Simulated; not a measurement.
Predict the output of the script below (Python API).

Script `c3h6gesi.py`:
```python
'''Cost of removing each kind of hydrogen from C3H6GeSi, fragments frozen.'''

import dft as az

BASIS = 'def2-TZVP'
FUNCTIONAL = 'PBE0'
DISPERSION = 'd4'


def energy_of(molecule, charge=0, unpaired=0):
    calc = (
        molecule.calculation()
        .basis(gaussian=BASIS)
        .functional(FUNCTIONAL, dispersion=DISPERSION)
    )
    if charge:
        calc = calc.charge(charge)
    if unpaired:
        calc = calc.spin('collinear', total=unpaired)
    return calc.run(threads=1).report['free_energy_ev']

def without(molecule, index):
    rest = az.Crystal.molecule()
    for i, site in enumerate(molecule.cartesian_sites):
        if i != index:
            rest = rest.atom(site.symbol, site.position_ang)
    return rest


def main() -> None:
    molecule = (
        az.Crystal.molecule()
        .atom('C', (-0.9751, 2.3608, -0.4976))
        .atom('C', (-0.5378, 1.2241, -0.2522))
        .atom('C', (-0.0774, 0.05, -0.0072))
        .atom('Si', (0.1144, -1.451, 1.173))
        .atom('Ge', (1.1679, -1.4929, -0.5627))
        .atom('H', (-0.5084, 3.308, -0.1671))
        .atom('H', (-1.9187, 2.5002, -1.0631))
        .atom('H', (-1.174, -2.2137, 1.1445))
        .atom('H', (0.757, -1.1196, 2.463))
        .atom('H', (2.6491, -1.0352, -0.4356))
        .atom('H', (0.5683, -2.1877, -1.7744))
    )

    whole = energy_of(molecule, 0)
    hydrogen = energy_of(az.Crystal.molecule().atom('H', (0, 0, 0)), 0, 1)
    print(f'E(molecule) = {whole:.5f} eV, E(H) = {hydrogen:.5f} eV')
    for index in [6, 8, 10]:
        radical = energy_of(without(molecule, index), 0, 1)
        print(f'H{index}: homolysis {96.485332 * (radical + hydrogen - whole):.1f} kJ/mol')


if __name__ == '__main__':
    main()
```

`python c3h6gesi.py` gives:
```text
E(molecule) = -67587.70742 eV, E(H) = -13.63389 eV
H6: homolysis 436.6 kJ/mol
H8: homolysis 352.0 kJ/mol
H10: homolysis 325.5 kJ/mol
```

Notes:
- The settings weren't tested for convergence.
- The geometry is a force-field or estimated start, not a minimum of this method, and the basis set is short of its limit. All parts are taken at fixed geometry, without zero-point energy.
- Finished in 77 s on 1 thread of Arm Neoverse V2, on a shared host, peak memory 0.78 GiB.
